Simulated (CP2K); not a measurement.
# PM3 run of SnH2F2 (SMILES [F][SnH2][F])

Aim: the energy change on altering one bond length of SnH2F2 at PM3, from 2 runs. 

The calculation is run with CP2K 2026.2.

1 further run of the same task is left out (it didn't finish). Runs told in other sessions of the task aren't counted.

### 1 Starting point

SnH2F2 has 5 atoms, charge 0, and is taken as a singlet. As SMILES, `[F][SnH2][F]`. Geometry: relaxed at PBE0-D4/def2-TZVP.

Bond lengths: F1–Sn2 1.909 Å, Sn2–F3 1.909 Å, Sn2–H4 1.692 Å, Sn2–H5 1.692 Å. Angles: F1–Sn2–F3 103.3°, F1–Sn2–H4 107.1°, F1–Sn2–H5 107.1°, F3–Sn2–H4 107.1°, F3–Sn2–H5 107.1°, H4–Sn2–H5 123.6°.

### 2 The energy at PM3

molecule.inp reads:

```
&GLOBAL
  PROJECT_NAME molecule
  RUN_TYPE ENERGY
  PRINT_LEVEL MEDIUM
&END

&FORCE_EVAL
  METHOD Quickstep
  &DFT
    &QS
      METHOD PM3
      EPS_DEFAULT 1.0E-10
      &SE
        &COULOMB
          CUTOFF [angstrom] 50
          RC_RANGE [angstrom] 0
        &END
        &EXCHANGE
          CUTOFF [angstrom] 50
          RC_RANGE [angstrom] 0
        &END
      &END
    &END
    &POISSON
      PERIODIC NONE
      POISSON_SOLVER ANALYTIC
    &END
    &SCF
      SCF_GUESS ATOMIC
      EPS_SCF 1.0E-07
      MAX_SCF 100
      ADDED_MOS 4
      &DIAGONALIZATION
        ALGORITHM STANDARD
      &END
      &MIXING
        METHOD DIRECT_P_MIXING
        ALPHA 0.4
      &END
    &END
    &PRINT
      &MOMENTS
        PERIODIC F
        REFERENCE COM
        MAX_MOMENT 1
      &END
      &MO ON
        ENERGIES T
        OCCUPATION_NUMBERS T
        NDIGITS 6
        &EACH
          QS_SCF 0
        &END
        ADD_LAST NUMERIC
      &END
      &HIRSHFELD OFF
      &END
    &END
  &END
  &SUBSYS
    &CELL
      ABC 12.8 12.7 12.6
      PERIODIC NONE
    &END
    &COORD
      F     -0.343500    -0.356300     1.741400
      Sn     0.128900    -0.073200    -0.086200
      F     -1.231200     1.110700    -0.712400
      H     -0.087400    -1.547100    -0.889100
      H      1.583200     0.792100    -0.095000
    &END
    &TOPOLOGY
      &CENTER_COORDINATES
      &END
    &END
  &END
&END
```

Started as:

```bash
$ OMP_NUM_THREADS=1 cp2k.psmp -i molecule.inp > molecule.out 2>&1
```

Log:

```text
CP2K| version string:                                       CP2K version 2026.2
[...]
 GLOBAL| Method name                                                        CP2K
[...]
 GLOBAL| Run type                                                         ENERGY
[...]
                             - Atoms:                                          5
[...]
                             - Spherical basis functions:                     14
[...]
 Number of electrons:                                                         20
[...]
     1 P_Mix/Diag. 0.40E+00    0.0     0.65545706       -34.4564111474 -3.45E+01
[...]
    23 DIIS/Diag.  0.19E-07    0.0     0.00000002       -36.4969769430 -3.55E-14
  *** SCF run converged in    23 steps ***
  Core-core repulsion energy [eV]:                            756.83971569611322
  Core Hamiltonian energy [eV]:                             -1722.13797942511860
  Two-electron integral energy [eV]:                          -55.66997094041881
  Electronic energy [eV]:                                   -1749.97296489532800
  Total energy [eV]:                                         -993.13324919921490
  Atomic reference energy [eV]:                               989.35665556653191
  Heat of formation [kcal/mol]:                               -87.09032500828157
[...]
 SE_DIPOLE| Moment [Debye]         -2.22944823       1.09589258       1.46148747
 SE_DIPOLE| Derivative [a.u.]       0.00000000       0.00000000       0.00000000
 ENERGY| Total FORCE_EVAL ( QS ) energy [hartree]            -36.496976942976382
[...]
```

Run time: 0.76 s. Hardware: 1 thread of Intel Xeon 6975P-C (Granite Rapids), shared host; peak memory 0.19 GiB.

### 3 The distorted shape

gas.inp reads:

```
&GLOBAL
 PROJECT_NAME gas
 RUN_TYPE ENERGY
 PRINT_LEVEL MEDIUM
&END
&FORCE_EVAL
 METHOD Quickstep
 &DFT
  &QS
   METHOD PM3
   EPS_DEFAULT 1.0E-10
   &SE
    &COULOMB
     CUTOFF [angstrom] 50
     RC_RANGE [angstrom] 0
    &END
    &EXCHANGE
     CUTOFF [angstrom] 50
     RC_RANGE [angstrom] 0
    &END
   &END
  &END
  ! cluster boundary conditions
  &POISSON
   PERIODIC NONE
   POISSON_SOLVER ANALYTIC
  &END
  &SCF
   SCF_GUESS ATOMIC
   EPS_SCF 1.0E-07
   MAX_SCF 100
   ADDED_MOS 4
   &DIAGONALIZATION
    ALGORITHM STANDARD
   &END
   &MIXING
    METHOD DIRECT_P_MIXING
    ALPHA 0.4
   &END
  &END
  ! extra output
  &PRINT
   &MOMENTS
    PERIODIC F
    REFERENCE COM
    MAX_MOMENT 1
   &END
   &MO ON
    ENERGIES T
    OCCUPATION_NUMBERS T
    NDIGITS 6
    &EACH
     QS_SCF 0
    &END
    ADD_LAST NUMERIC
   &END
   &HIRSHFELD OFF
   &END
  &END
 &END
 &SUBSYS
  ! box in angstrom
  &CELL
   ABC 13.2 13 12.6
   PERIODIC NONE
  &END
  &COORD
   F      0.064548    -0.711486     1.929268
   Sn     0.536948    -0.428386     0.101668
   F     -1.231200     1.110700    -0.712400
   H      0.320648    -1.902286    -0.701232
   H      1.991248     0.436914     0.092868
  &END
  &TOPOLOGY
   &CENTER_COORDINATES
   &END
  &END
 &END
&END
```

Started as:

```bash
$ OMP_NUM_THREADS=1 cp2k.psmp -i gas.inp > gas.out 2>&1
```

Log:

```text
CP2K| version string:                                       CP2K version 2026.2
[...]
 GLOBAL| Method name                                                        CP2K
[...]
 GLOBAL| Run type                                                         ENERGY
[...]
                             - Atoms:                                          5
[...]
                             - Spherical basis functions:                     14
[...]
 Number of electrons:                                                         20
[...]
     1 P_Mix/Diag. 0.40E+00    0.0     0.64615329       -34.5684129966 -3.46E+01
[...]
    23 DIIS/Diag.  0.78E-07    0.0     0.00000010       -36.4325180944 -4.26E-14
  *** SCF run converged in    23 steps ***
  Core-core repulsion energy [eV]:                            691.73086622105052
  Core Hamiltonian energy [eV]:                             -1721.66617368000152
  Two-electron integral energy [eV]:                           77.11214546327076
  Electronic energy [eV]:                                   -1683.11010094836615
  Total energy [eV]:                                         -991.37923472731575
  Atomic reference energy [eV]:                               989.35665556653191
  Heat of formation [kcal/mol]:                               -46.64178717647825
[...]
 SE_DIPOLE| Moment [Debye]         -3.60248173       2.31699185       0.75295743
 SE_DIPOLE| Derivative [a.u.]       0.00000000       0.00000000       0.00000000
 ENERGY| Total FORCE_EVAL ( QS ) energy [hartree]            -36.432518094387667
[...]
```

Wall time 0.76 s (1 thread of Intel Xeon 6975P-C (Granite Rapids), shared host); peak memory 0.19 GiB.

### 4 Summary of results

Level: PM3.

| quantity | value |
| --- | --- |
| first shape: total energy | -36.49698 Eh |
| first shape: dipole moment | 2.88 D |
| first shape: HOMO energy | -12.79 eV |
| first shape: LUMO energy | -1.55 eV |
| first shape: HOMO–LUMO gap | 11.24 eV |
| first shape: heat of formation | -87.1 kcal/mol |
| distorted shape: total energy | -36.43252 Eh |
| distorted shape: dipole moment | 4.35 D |
| distorted shape: HOMO energy | -13.13 eV |
| distorted shape: LUMO energy | -2.45 eV |
| distorted shape: HOMO–LUMO gap | 10.67 eV |
| distorted shape: heat of formation | -46.6 kcal/mol |
| energy change with the Sn2–F3 bond stretched from 1.909 to 2.481 Å | 1.754 eV |

With the Sn2–F3 bond stretched from 1.909 to 2.481 Å the energy rises by 1.75 eV (169 kJ/mol). The first shape isn't relaxed at this level, so the change isn't measured from a minimum.
